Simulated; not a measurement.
**YNb4N: from a guess to a relaxed structure**

Where does this trial cell of YNb4N go when cell and atoms are let free?

Method: DFT PBE, scalar-relativistic, plane waves, PAW.

1 further run of the same task is left out (set aside as unsound or not needed).

### 1 The system as given

The structure is cubic, space group F-43m (No. 216). Conventional cell: a = 7.135 Å, b = 7.135 Å, c = 7.135 Å, α = 90.00°, β = 90.00°, γ = 90.00°. Around Y (site symmetry -43m) lie 12 Nb at 2.96 Å and 4 N at 3.09 Å. Around Nb (site symmetry 3m) lie 6 Nb at 2.51 to 2.54 Å and 3 Y at 2.96 Å and 3 N at 2.96 Å. N (site symmetry -43m) is surrounded by 12 Nb at 2.96 Å and 4 Y at 3.09 Å.

Structure file:

```
CELL_PARAMETERS angstrom
0.00000 3.56761 3.56761
3.56761 0.00000 3.56761
3.56761 3.56761 0.00000
ATOMIC_POSITIONS crystal
Y 0.00000 0.00000 0.00000
Nb 0.87761 0.37413 0.37413
Nb 0.37413 0.37413 0.37413
Nb 0.37413 0.87761 0.37413
Nb 0.37413 0.37413 0.87761
N 0.75000 0.75000 0.75000
```

A structure generator made this guess: species swapped into a database cell of YbCdCu4 (F-43m, No. 216), with N on the Yb sites, Y on the Cd sites and Nb on the Cu sites. Its size is a rough estimate.

### 2 Probe: one point on a coarse mesh

input.yaml reads:

```yaml
crystal:
  lattice:
    - [0.0, 3.5676145, 3.5676145]
    - [3.5676145, 0.0, 3.5676145]
    - [3.5676145, 3.5676145, 0.0]
  atoms:
    - { symbol: "Y", position: [0.0, 0.0, 0.0] }
    - { symbol: Nb, position: [0.87760997, 0.37413001, 0.37413001] }
    - { symbol: Nb, position: [0.37413001, 0.37413001, 0.37413001] }
    - { symbol: Nb, position: [0.37413001, 0.87760997, 0.37413001] }
    - { symbol: Nb, position: [0.37413001, 0.37413001, 0.87760997] }
    - { symbol: "N", position: [0.75, 0.75, 0.75] }
basis:
  ecutwfc: 420
kpoints:
  mp_grid: { grid: [4, 4, 4] }
hamiltonian:
  xc: pbe
scf:
  occupations: { method: gaussian, width: 0.1 }
  lower_state_search: "off"
output:
  forces: true
  stress: true
  eigenvalues: true
```

On the command line:

```sh
$ dft run input.yaml --threads 1 --pin off --max-ram 2560MiB --backend cpu --events-out ev --progress --plain --runs-dir out
```

What it wrote (excerpt; [...] marks lines left out):

```text
Warning: RAYON_NUM_THREADS=1 ignored (pool sized by the plan → 1); use --threads N
[...]
Pseudopotentials: kind: paw
Pseudopotential: Y, paw, valence charge 11, recommended cutoff 420 eV (normal), Y.paw
Pseudopotential: Nb, paw, valence charge 13, recommended cutoff 420 eV (normal), Nb.paw
Pseudopotential: N, paw, valence charge 5, recommended cutoff 420 eV (normal), N.paw
Functional definition: PBE
[...]
Crystal: 6 atoms, lattice volume = 90.816 Å³
Basis set: ecut = 420 eV, 1807 PW (Γ), exchange–correlation on 72×72×72 points (8 copies of the dense FFT grid, shifted against one another)
Bands: 41, of which v1, the nominal top of the filled ones, is band 34 counted from 1 (33 counted from 0)
Symmetry: 24 space group operations
Space group: F-43m (ITA 216), of the structure as read, at distance tolerance 4.5e-5 Å
k-points: 8 of 64 (time reversal used)
[...]
SCF iter   1: F=—  HF=-22431.708452 eV  |F-HF|=—  |Δ(HF+E_count)|=         —  Δρ=8.75e-3  dr2=1.81e-1  ethr=1.77e-3  ⟨swp⟩=6.0  Hψ=1305  notcnv=0
[...]
SCF iter   6: F=-22431.678648 eV  HF=-22431.678648 eV  |F-HF|=5.99e-8  |Δ(HF+E_count)|=   2.52e-9  Δρ=9.99e-6  dr2=9.46e-8  ethr=1.47e-10  ⟨swp⟩=8.2  Hψ=1495  notcnv=0
[...]
SCF converged after 6 iterations
Free energy (F): -22431.678648 eV
[...]
E sigma→0 (E₀):  -22431.666515 eV
Entropy (-TS):   -0.024266 eV (-4.044 meV/atom)
Fermi energy:    18.773650 eV
[...]
--- Forces (eV/Å), atoms counted from 1 ---
  atom   1  Y     -0.00000000     0.00000000     0.00000000
  atom   2  Nb     0.15061952    -0.15061952    -0.15061952
  atom   3  Nb     0.15061952     0.15061952     0.15061952
  atom   4  Nb    -0.15061952     0.15061952    -0.15061952
  atom   5  Nb    -0.15061952    -0.15061952     0.15061952
  atom   6  N      0.00000000    -0.00000000     0.00000000
[...]
--- Stress (GPa, compression-positive) ---
       42.477792       0.000000       0.000000
        0.000000      42.477792      -0.000000
        0.000000      -0.000000      42.477792
  P = ⅓ Tr σ = 42.4778 GPa (424.778 kbar)
--- Band table (eV; the first three rows and the last of 8) ---
[...]
```

Wall time 2.9 s (1 thread of Arm Neoverse V1, shared host); peak memory 0.32 GiB.

From the probe: pressure 42.5 GPa, largest force 0.26 eV/Å, gap on this mesh none (metal). A cheap, loose relaxation comes first.

### 3 A loose first relaxation

input.yaml, as its differences from that of step 2:

```diff
@@ -25 +25,6 @@
   eigenvalues: true
+relax:
+  adjacent_minimum: "off"
+  f_tol: 0.04
+  max_steps: 70
+  cell: { stress_tol: 0.4 }
```

On the command line:

```sh
$ dft run input.yaml --threads 1 --pin off --max-ram 2560MiB --backend cpu --events-out ev --progress --plain --runs-dir out
```

What it wrote:

```text
Warning: RAYON_NUM_THREADS=1 ignored (pool sized by the plan → 1); use --threads N
Engine: dft, aarch64-unknown-linux-gnu
Pseudopotentials: kind: paw
Pseudopotential: Y, paw, valence charge 11, recommended cutoff 420 eV (normal), Y.paw
Pseudopotential: Nb, paw, valence charge 13, recommended cutoff 420 eV (normal), Nb.paw
Pseudopotential: N, paw, valence charge 5, recommended cutoff 420 eV (normal), N.paw
Functional definition: PBE
  parameter kappa = 0.804
  parameter beta = 0.06672455060314922
  exchange = pbe_x(kappa = kappa, mu = beta*pi^2/3)
  correlation = pbe_c(beta = beta)
Crystal: 6 atoms, lattice volume = 90.816 Å³
Basis set: ecut = 420 eV, 1807 PW (Γ), exchange–correlation on 72×72×72 points (8 copies of the dense FFT grid, shifted against one another)
Bands: 41, of which v1, the nominal top of the filled ones, is band 34 counted from 1 (33 counted from 0)
Symmetry: 24 space group operations
Space group: F-43m (ITA 216), of the structure as read, at distance tolerance 4.5e-5 Å
k-points: 8 of 64 (time reversal used)
Non-local potential: Y, projectors of the file, l = 0: 3, l = 1: 2, l = 2: 2, l = 3: 1
Non-local potential: Nb, projectors of the file, l = 0: 3, l = 1: 2, l = 2: 2, l = 3: 1
Non-local potential: N, projectors of the file, l = 0: 2, l = 1: 2, l = 2: 1
PAW form: soft (Blöchl's): semilocal exchange-correlation on the pseudo side does not see the compensation charge
PAW one-centre angular grid: Y, 590 points (default); XC on 64 Gauss nodes
PAW one-centre angular grid: Nb, 590 points (default); XC on 64 Gauss nodes
PAW one-centre angular grid: N, 110 points (default); XC on 64 Gauss nodes
Initial density: superposition of atomic densities (neutral atoms: chi_scale 0, normalization atom), corrected by the library's trained network
Initial wavefunctions: pseudopotential atomic-orbital guess
Functional: x = pbe(κ = 0.804, μ = 0.2195149727645171), c = pbe(β = 0.06672455060314922)
SCF iter   1: F=—  HF=-22431.708452 eV  |F-HF|=—  |Δ(HF+E_count)|=         —  Δρ=8.75e-3  dr2=1.81e-1  ethr=1.77e-3  ⟨swp⟩=6.0  Hψ=1305  notcnv=0
preconditioner: auto → Resta (q_TF=auto, 2.600 Å⁻¹)  ε∞=9.2  [insulator: Δε(μ)=0.101 eV  Ē_g=7.928 eV  σ=0.100 eV  W_gap=0.52  n_scr=26 (ndim 8)  ℏωp=22.7 eV  f_vac=0.000  D(μ)=3.27/eV (n_scr^D=26)  ε∞_Penn≈9.2]
SCF iter   2: F=—  HF=-22431.683540 eV  |F-HF|=—  |Δ(HF+E_count)|=   2.49e-2  Δρ=4.08e-3  dr2=3.39e-2  ethr=2.67e-4  ⟨swp⟩=1.2  Hψ=394  notcnv=0
SCF iter   3: F=—  HF=-22431.678660 eV  |F-HF|=—  |Δ(HF+E_count)|=   4.88e-3  Δρ=8.93e-4  dr2=4.57e-4  ethr=4.98e-5  ⟨swp⟩=1.9  Hψ=372  notcnv=0
SCF iter   4: F=—  HF=-22431.678651 eV  |F-HF|=—  |Δ(HF+E_count)|=   9.12e-6  Δρ=2.09e-4  dr2=6.23e-5  ethr=6.71e-7  ⟨swp⟩=2.0  Hψ=429  notcnv=0
SCF iter   5: F=—  HF=-22431.678648 eV  |F-HF|=—  |Δ(HF+E_count)|=   2.56e-6  Δρ=5.43e-5  dr2=3.65e-6  ethr=9.17e-8  ⟨swp⟩=1.9  Hψ=375  notcnv=0
SCF iter   6: F=-22431.678648 eV  HF=-22431.678648 eV  |F-HF|=5.99e-8  |Δ(HF+E_count)|=   1.71e-9  Δρ=9.98e-6  dr2=9.46e-8  ethr=1.47e-10  ⟨swp⟩=8.2  Hψ=1504  notcnv=0
SCF 1 converged in 6 iterations: F = -22431.678648 eV  dr2 = 9.46e-8
relax step   1: F+E_penalty+E_count = -22431.67864819 eV  Δ(F+E_penalty+E_count) = +0.000e0 eV  max|allowed force component| = 1.506e-1 eV/Å  Δτ_max = 0.0000 Å  P = +42.478 GPa  Ω = 90.816 Å³  (6 SCF iters, dr2 threshold 1.00e-7 eV, accepted)
Crystal: 6 atoms, lattice volume = 104.760 Å³
Basis set: ecut = 420 eV, 2085 PW (Γ), exchange–correlation on 72×72×72 points (8 copies of the dense FFT grid, shifted against one another)
Initial density: handed on by an earlier stage of this run
Initial wavefunctions: those handed on with the density
iter 1 solved again at ethr=2.05e-3 eV; its pass at ethr=3.10e-3 eV (dr2=1.39e0 eV) is discarded
SCF iter   1: F=—  HF=-22434.219556 eV  |F-HF|=—  |Δ(HF+E_count)|=         —  Δρ=2.37e-2  dr2=1.40e0  ethr=2.05e-3  ⟨swp⟩=1.0  Hψ=1559  notcnv=0
preconditioner: auto → Resta (q_TF=auto, 2.539 Å⁻¹)  ε∞=21.7  [insulator: Δε(μ)=0.200 eV  Ē_g=4.215 eV  σ=0.100 eV  W_gap=0.83  n_scr=26 (ndim 8)  ℏωp=19.2 eV  f_vac=0.000  D(μ)=3.21/eV (n_scr^D=14)  ε∞_Penn≈21.7]
SCF iter   2: F=—  HF=-22434.091638 eV  |F-HF|=—  |Δ(HF+E_count)|=   1.28e-1  Δρ=9.55e-3  dr2=2.89e-1  ethr=2.05e-3  ⟨swp⟩=1.9  Hψ=383  notcnv=0
SCF iter   3: F=—  HF=-22434.052006 eV  |F-HF|=—  |Δ(HF+E_count)|=   3.96e-2  Δρ=2.37e-3  dr2=7.24e-3  ethr=4.25e-4  ⟨swp⟩=1.2  Hψ=378  notcnv=0  defer=1
SCF iter   4: F=—  HF=-22434.050016 eV  |F-HF|=—  |Δ(HF+E_count)|=   1.99e-3  Δρ=6.00e-4  dr2=9.86e-4  ethr=1.06e-5  ⟨swp⟩=2.0  Hψ=461  notcnv=0  defer=1
SCF iter   5: F=—  HF=-22434.049893 eV  |F-HF|=—  |Δ(HF+E_count)|=   1.23e-4  Δρ=1.57e-4  dr2=2.10e-5  ethr=1.45e-6  ⟨swp⟩=2.1  Hψ=411  notcnv=0  defer=1
SCF iter   6: F=—  HF=-22434.049902 eV  |F-HF|=—  |Δ(HF+E_count)|=   9.87e-6  Δρ=3.30e-5  dr2=1.31e-6  ethr=3.09e-8  ⟨swp⟩=2.1  Hψ=431  notcnv=0  defer=1
SCF iter   7: F=-22434.049903 eV  HF=-22434.049903 eV  |F-HF|=2.90e-8  |Δ(HF+E_count)|=   1.86e-7  Δρ=4.92e-6  dr2=5.17e-8  ethr=8.82e-10  ⟨swp⟩=7.6  Hψ=1249  notcnv=0
SCF 2 converged in 7 iterations: F = -22434.049903 eV  dr2 = 5.17e-8
relax step   2: F+E_penalty+E_count = -22434.04990256 eV  Δ(F+E_penalty+E_count) = -2.371e0 eV  max|allowed force component| = 1.937e-1 eV/Å  Δτ_max = 0.0001 Å  P = +15.232 GPa  Ω = 104.760 Å³  energy of the carried Pulay correction = -1.060e-2 eV  (7 SCF iters, dr2 threshold 6.00e-7 eV, accepted)
Crystal: 6 atoms, lattice volume = 114.732 Å³
Basis set: ecut = 420 eV, 2229 PW (Γ), exchange–correlation on 72×72×72 points (8 copies of the dense FFT grid, shifted against one another)
iter 1 solved again at ethr=8.61e-4 eV; its pass at ethr=3.10e-3 eV (dr2=5.85e-1 eV) is discarded
SCF iter   1: F=—  HF=-22434.681278 eV  |F-HF|=—  |Δ(HF+E_count)|=         —  Δρ=1.49e-2  dr2=5.85e-1  ethr=8.61e-4  ⟨swp⟩=1.1  Hψ=1526  notcnv=0
preconditioner: auto → Kerker (q_TF=auto, 2.501 Å⁻¹)  [metal: Δε(μ)=0.018 eV  Ē_g=3.889 eV  σ=0.100 eV  W_gap=0.10  n_scr=26 (ndim 8)  ℏωp=18.3 eV  f_vac=0.000  D(μ)=11.51/eV (n_scr^D=168)]
SCF iter   2: F=—  HF=-22434.636774 eV  |F-HF|=—  |Δ(HF+E_count)|=   4.45e-2  Δρ=6.47e-3  dr2=1.36e-1  ethr=8.60e-4  ⟨swp⟩=1.2  Hψ=330  notcnv=0
SCF iter   3: F=—  HF=-22434.620138 eV  |F-HF|=—  |Δ(HF+E_count)|=   1.66e-2  Δρ=1.37e-3  dr2=3.52e-3  ethr=2.00e-4  ⟨swp⟩=1.9  Hψ=351  notcnv=0
SCF iter   4: F=—  HF=-22434.619154 eV  |F-HF|=—  |Δ(HF+E_count)|=   9.84e-4  Δρ=2.90e-4  dr2=1.93e-4  ethr=5.18e-6  ⟨swp⟩=2.0  Hψ=455  notcnv=0
SCF iter   5: F=—  HF=-22434.619147 eV  |F-HF|=—  |Δ(HF+E_count)|=   7.39e-6  Δρ=9.88e-5  dr2=1.14e-5  ethr=2.84e-7  ⟨swp⟩=2.1  Hψ=416  notcnv=0
SCF iter   6: F=—  HF=-22434.619148 eV  |F-HF|=—  |Δ(HF+E_count)|=   1.11e-6  Δρ=2.17e-5  dr2=6.29e-7  ethr=1.68e-8  ⟨swp⟩=2.4  Hψ=394  notcnv=0
SCF iter   7: F=-22434.619148 eV  HF=-22434.619148 eV  |F-HF|=1.93e-8  |Δ(HF+E_count)|=   7.42e-8  Δρ=4.24e-6  dr2=4.03e-8  ethr=8.82e-10  ⟨swp⟩=6.4  Hψ=1173  notcnv=0
SCF 3 converged in 7 iterations: F = -22434.619148 eV  dr2 = 4.03e-8
relax step   3: F+E_penalty+E_count = -22434.61914794 eV  Δ(F+E_penalty+E_count) = -5.692e-1 eV  max|allowed force component| = 1.678e-1 eV/Å  Δτ_max = 0.0091 Å  P = +3.626 GPa  Ω = 114.732 Å³  energy of the carried Pulay correction = -1.731e-2 eV  (7 SCF iters, dr2 threshold 6.00e-7 eV, accepted)
[... 11 lines left out ...]
relax step   4: F+E_penalty+E_count = -22434.66969400 eV  Δ(F+E_penalty+E_count) = -5.055e-2 eV  max|allowed force component| = 1.211e-1 eV/Å  Δτ_max = 0.0075 Å  P = +0.332 GPa  Ω = 118.404 Å³  energy of the carried Pulay correction = -1.962e-2 eV  (6 SCF iters, dr2 threshold 6.00e-7 eV, accepted)
[... 11 lines left out ...]
relax step   5: F+E_penalty+E_count = -22434.67414113 eV  Δ(F+E_penalty+E_count) = -4.447e-3 eV  max|allowed force component| = 2.062e-2 eV/Å  Δτ_max = 0.0084 Å  P = +0.514 GPa  Ω = 118.342 Å³  energy of the carried Pulay correction = -1.958e-2 eV  (6 SCF iters, dr2 threshold 6.00e-7 eV, accepted)
[... 12 lines left out ...]
relax step   6: F+E_penalty+E_count = -22434.67495392 eV  Δ(F+E_penalty+E_count) = -8.128e-4 eV  max|allowed force component| = 6.187e-4 eV/Å  Δτ_max = 0.0024 Å  P = +0.017 GPa  Ω = 118.954 Å³  energy of the carried Pulay correction = -1.996e-2 eV  (6 SCF iters, dr2 threshold 6.00e-7 eV, accepted)
[... 12 lines left out ...]
relax step   7: F+E_penalty+E_count = -22434.73746035 eV  Δ(F+E_penalty+E_count) = -6.251e-2 eV  max|allowed force component| = 1.115e-3 eV/Å  Δτ_max = 0.0000 Å  P = +0.636 GPa  Ω = 118.954 Å³  stress off target by 6.36e-1 GPa  SCF on the basis re-selected at this cell (its energy is not comparable with the rows above)  (6 SCF iters)
[... 12 lines left out ...]
relax step   8: F+E_penalty+E_count = -22434.73855454 eV  Δ(F+E_penalty+E_count) = -1.094e-3 eV  max|allowed force component| = 1.392e-3 eV/Å  Δτ_max = 0.0006 Å  P = +0.032 GPa  Ω = 119.702 Å³  energy of the carried Pulay correction = -4.589e-4 eV  (6 SCF iters, dr2 threshold 6.00e-7 eV, accepted)
iter 1 solved again at ethr=6.91e-8 eV; its pass at ethr=3.10e-3 eV (dr2=4.70e-5 eV) is discarded
SCF iter   1: F=—  HF=-22434.739075 eV  |F-HF|=—  |Δ(HF+E_count)|=         —  Δρ=2.43e-5  dr2=1.86e-7  ethr=6.91e-8  ⟨swp⟩=3.8  Hψ=2121  notcnv=0
preconditioner: auto → Kerker (q_TF=auto, 2.483 Å⁻¹)  [metal: Δε(μ)=0.036 eV  Ē_g=3.730 eV  σ=0.100 eV  W_gap=0.20  n_scr=26 (ndim 8)  ℏωp=18.0 eV  f_vac=0.000  D(μ)=12.56/eV (n_scr^D=168)]
SCF iter   2: F=—  HF=-22434.739076 eV  |F-HF|=—  |Δ(HF+E_count)|=   1.74e-6  Δρ=1.16e-5  dr2=1.84e-8  ethr=2.74e-10  ⟨swp⟩=2.1  Hψ=564  notcnv=0
iter 3 did not close the SCF: its close was put off for the readings that it lacked (scf_convergence_deferred on its scf_iter line)
SCF iter   3: F=-22434.739077 eV  HF=-22434.739077 eV  |F-HF|=8.76e-9  |Δ(HF+E_count)|=   3.26e-7  Δρ=2.14e-6  dr2=1.03e-9  ethr=2.71e-11  ⟨swp⟩=2.0  Hψ=437  notcnv=0
iter 4 did not close the SCF: its close was put off for the readings that it lacked (scf_convergence_deferred on its scf_iter line)
SCF iter   4: F=-22434.739077 eV  HF=-22434.739077 eV  |F-HF|=2.55e-11  |Δ(HF+E_count)|=   9.09e-9  Δρ=2.23e-7  dr2=6.53e-11  ethr=1.52e-12  ⟨swp⟩=2.0  Hψ=438  notcnv=0
iter 5 did not close the SCF: its close was put off for the readings that it lacked (scf_convergence_deferred on its scf_iter line)
SCF iter   5: F=-22434.739077 eV  HF=-22434.739077 eV  |F-HF|=0.00e0  |Δ(HF+E_count)|=    0.00e0  Δρ=6.37e-8  dr2=6.19e-12  ethr=1.00e-12  ⟨swp⟩=1.0  Hψ=328  notcnv=0
iter 6 did not close the SCF: its close was put off for the readings that it lacked (scf_convergence_deferred on its scf_iter line)
SCF iter   6: F=-22434.739077 eV  HF=-22434.739077 eV  |F-HF|=3.64e-12  |Δ(HF+E_count)|=  3.64e-12  Δρ=1.46e-8  dr2=4.59e-13  ethr=1.00e-12  ⟨swp⟩=1.0  Hψ=328  notcnv=0
SCF iter   7: F=-22434.739077 eV  HF=-22434.739077 eV  |F-HF|=0.00e0  |Δ(HF+E_count)|=  3.64e-12  Δρ=7.46e-9  dr2=1.01e-13  ethr=1.00e-12  ⟨swp⟩=1.1  Hψ=699  notcnv=0
SCF 9 converged in 7 iterations: F = -22434.739077 eV  dr2 = 1.01e-13
relax step   9: F+E_penalty+E_count = -22434.73907669 eV  Δ(F+E_penalty+E_count) = -5.221e-4 eV  max|allowed force component| = 1.428e-3 eV/Å  Δτ_max = 0.0000 Å  P = +0.031 GPa  Ω = 119.702 Å³  stress off target by 3.11e-2 GPa  SCF on the basis re-selected at this cell (its energy is not comparable with the rows above)  (7 SCF iters)
basis re-selected at this cell: Δ(F+E_penalty+E_count) = -5.221e-4 eV, ΔP = -0.000 GPa vs the last step (what re-selecting the basis moved, of the pressure what is left beyond the Pulay correction that the steps carried, after the strain that the cell walked since its last selection, with what the two solves' SCF thresholds leave and, on support functions, any second-order correction that the steps lacked; it is no measure of the basis error at this ecutwfc). This SCF's stress stands 3.11e-2 GPa from its target on what of the cell is left free (relax.cell.stress_tol is 4.00e-1 GPa) and its largest allowed force component is 1.43e-3 eV/Å (relax.f_tol is 4.00e-2 eV/Å): within both
SCF converged after 7 iterations
Free energy (F): -22434.739077 eV
Harris-Foulkes:  -22434.739077 eV  (|F-HF|=0.00e0)
Internal energy: -22434.676296 eV  (E = F + TS)
E sigma→0 (E₀):  -22434.707686 eV
Entropy (-TS):   -0.062781 eV (-10.463 meV/atom)
Fermi energy:    13.413757 eV
--- Per-component energies (eV) ---
  E_band       = -541.972319
  E_kinetic    = 2005.892872
  E_local      = -4380.090703  (includes V_loc(G=0)·N_el)
  E_nonlocal   = 583.191029
  E_hartree    = 1436.796095
  E_xc         = -931.045549
  E_vxc        = -1121.143008  (∫ρ·V_xc dr)
  E_paw        = -15246.239911  (= ΣΔE_a)
  E_vpaw       = -503.414803  (= ΣTr[D̂ρ^β])
  E_aug_tail   = 0.000107  (compensation charges beyond the density's cutoff)
  E_ewald      = -5903.180237
  E_smearing   = -0.062781  (= −TS)
  E_closure    = -0.000000  (closes the sum)
  Σ components = -22434.739077   (vs F -22434.739077, Δ=0.00e0)
--- Forces (eV/Å), atoms counted from 1 ---
  atom   1  Y      0.00000000    -0.00000000    -0.00000000
  atom   2  Nb    -0.00142769     0.00142769     0.00142769
  atom   3  Nb    -0.00142769    -0.00142769    -0.00142769
  atom   4  Nb     0.00142769    -0.00142769     0.00142769
  atom   5  Nb     0.00142769     0.00142769    -0.00142769
  atom   6  N      0.00000000     0.00000000    -0.00000000
  max |Σ_I F_I| component: 6.43e-17 eV/Å
--- Stress (GPa, compression-positive) ---
        0.031088       0.000000       0.000000
        0.000000       0.031088      -0.000000
        0.000000       0.000000       0.031088
  P = ⅓ Tr σ = 0.0311 GPa (0.311 kbar)
--- Band table (eV; the first three rows and the last of 8) ---
  k-point 0: bands = ["-41.2517", "-40.9329", "-40.9329", "-40.9329", "-28.2759", "-18.4831", "-17.6633", "-17.6633", "-17.6633", "-17.4030", "-17.4030", "-16.7185", "-16.7185", "-16.7185", "-16.4542", "-16.4542", "-16.4542", "-8.3432", "-8.3432", "-8.3432", "1.1128", "8.3342", "10.1148", "10.3760", "10.3760", "10.3760", "10.7373", "10.7373", "10.7373", "11.8315", "11.8315", "13.3873", "13.3873", "13.3873", "15.0282", "15.0282", "15.6196", "15.6196", "15.6196", "16.2284", "16.2284"]
  k-point 1: bands = ["-41.2219", "-40.9645", "-40.9330", "-40.9330", "-28.2764", "-18.3326", "-17.6049", "-17.5989", "-17.5989", "-17.3550", "-17.3550", "-16.8197", "-16.8197", "-16.7183", "-16.7013", "-16.4799", "-16.4799", "-8.3495", "-8.3412", "-8.3412", "1.1439", "8.7900", "9.8245", "10.6064", "10.6064", "10.7123", "11.1059", "11.1059", "11.6620", "12.1411", "12.1411", "12.9920", "13.0368", "13.0368", "14.4392", "14.4392", "14.8537", "15.6066", "15.6461", "15.6461", "16.1216"]
  k-point 2: bands = ["-41.1820", "-41.0063", "-40.9331", "-40.9331", "-28.2769", "-18.1676", "-17.5499", "-17.5499", "-17.3948", "-17.1982", "-17.1982", "-17.1140", "-17.0242", "-17.0242", "-16.7182", "-16.4957", "-16.4957", "-8.3555", "-8.3391", "-8.3391", "1.1711", "9.2332", "10.0562", "10.9080", "10.9080", "11.1068", "11.4702", "11.4702", "12.3989", "12.3989", "12.5488", "12.9089", "13.3054", "13.3054", "13.4304", "13.6702", "13.6702", "14.0750", "15.0014", "15.0014", "15.9160"]
  k-point 7: bands = ["-41.1379", "-41.0513", "-40.9333", "-40.9333", "-28.2772", "-17.8863", "-17.6767", "-17.4585", "-17.4001", "-17.2709", "-17.2082", "-17.0710", "-17.0617", "-16.8593", "-16.8528", "-16.6171", "-16.6127", "-8.3504", "-8.3421", "-8.3416", "1.1852", "10.2218", "10.6406", "10.6505", "11.2671", "11.3179", "11.4825", "11.7238", "11.9877", "12.0820", "12.4342", "12.4779", "12.9696", "13.4479", "13.5918", "13.7209", "14.1350", "14.3714", "14.4216", "14.7075", "15.2763"]
--- Relaxed structure (7 steps of the walk, 7 accepted, 2 SCFs on fresh bases) ---
  F+E_penalty+E_count = -22434.73907669 eV   max|allowed force component| = 1.428e-3 eV/Å   (the final SCF, on the basis selected at the relaxed cell)
  cell:  # Å, volume = 119.7023 Å³
    - [-6.827386756942285e-34, 3.9116281005287865, 3.9116281005287865]
    - [3.9116281005287865, 2.807411806038192e-33, 3.9116281005287865]
    - [3.9116281005287865, 3.9116281005287865, -2.291114551379718e-34]
  atoms:
    - { symbol: Y, position: [8.594704582181097e-20, 6.347102278921994e-20, -3.498028936762555e-20] }
    - { symbol: Nb, position: [0.8844524546782464, 0.37184918177391796, 0.371849181773918] }
    - { symbol: Nb, position: [0.37184918177391796, 0.37184918177391796, 0.37184918177391796] }
    - { symbol: Nb, position: [0.37184918177391796, 0.8844524546782464, 0.371849181773918] }
    - { symbol: Nb, position: [0.37184918177391796, 0.37184918177391796, 0.8844524546782464] }
    - { symbol: N, position: [0.7500000000000001, 0.7500000000000001, 0.7500000000000001] }
```

It took 34 s on 1 thread of Arm Neoverse V1, shared host; peak memory 0.36 GiB.

The steps of the relaxation:

```csv
step,energy from step 1 (eV/cell),largest force component (eV/Å),pressure (GPa),volume (Å³)
1,0.0000,0.1506,42.48,90.82
2,-2.3713,0.1937,15.23,104.76
3,-2.9405,0.1678,3.63,114.73
4,-2.9910,0.1211,0.33,118.40
5,-2.9955,0.0206,0.51,118.34
6,-2.9963,0.0006,0.02,118.95
7,-3.0588,0.0011,0.64,118.95
8,-3.0599,0.0014,0.03,119.70
9,-3.0604,0.0014,0.03,119.70
```

Step 1 is the start. Steps 7, 9 each repeat the geometry before them on a plane-wave basis chosen anew, so the energy can jump there without any move.

Lengths and angles in the start's conventional setting:

|  | before | after | change |
| --- | --- | --- | --- |
| a (Å) | 7.135 | 7.823 | +9.6 % |
| b (Å) | 7.135 | 7.823 | +9.6 % |
| c (Å) | 7.135 | 7.823 | +9.6 % |
| volume (Å³/atom) | 15.14 | 19.95 | +31.8 % |
| shortest distance (Å) | 2.505 | 2.696 | +7.6 % |
| space group (0.01 Å) | F-43m | F-43m | same |

Forces and stress were held to the start's 24 operations: a distortion of lower symmetry was not tested.

(Part 1 of 2 ends here.)
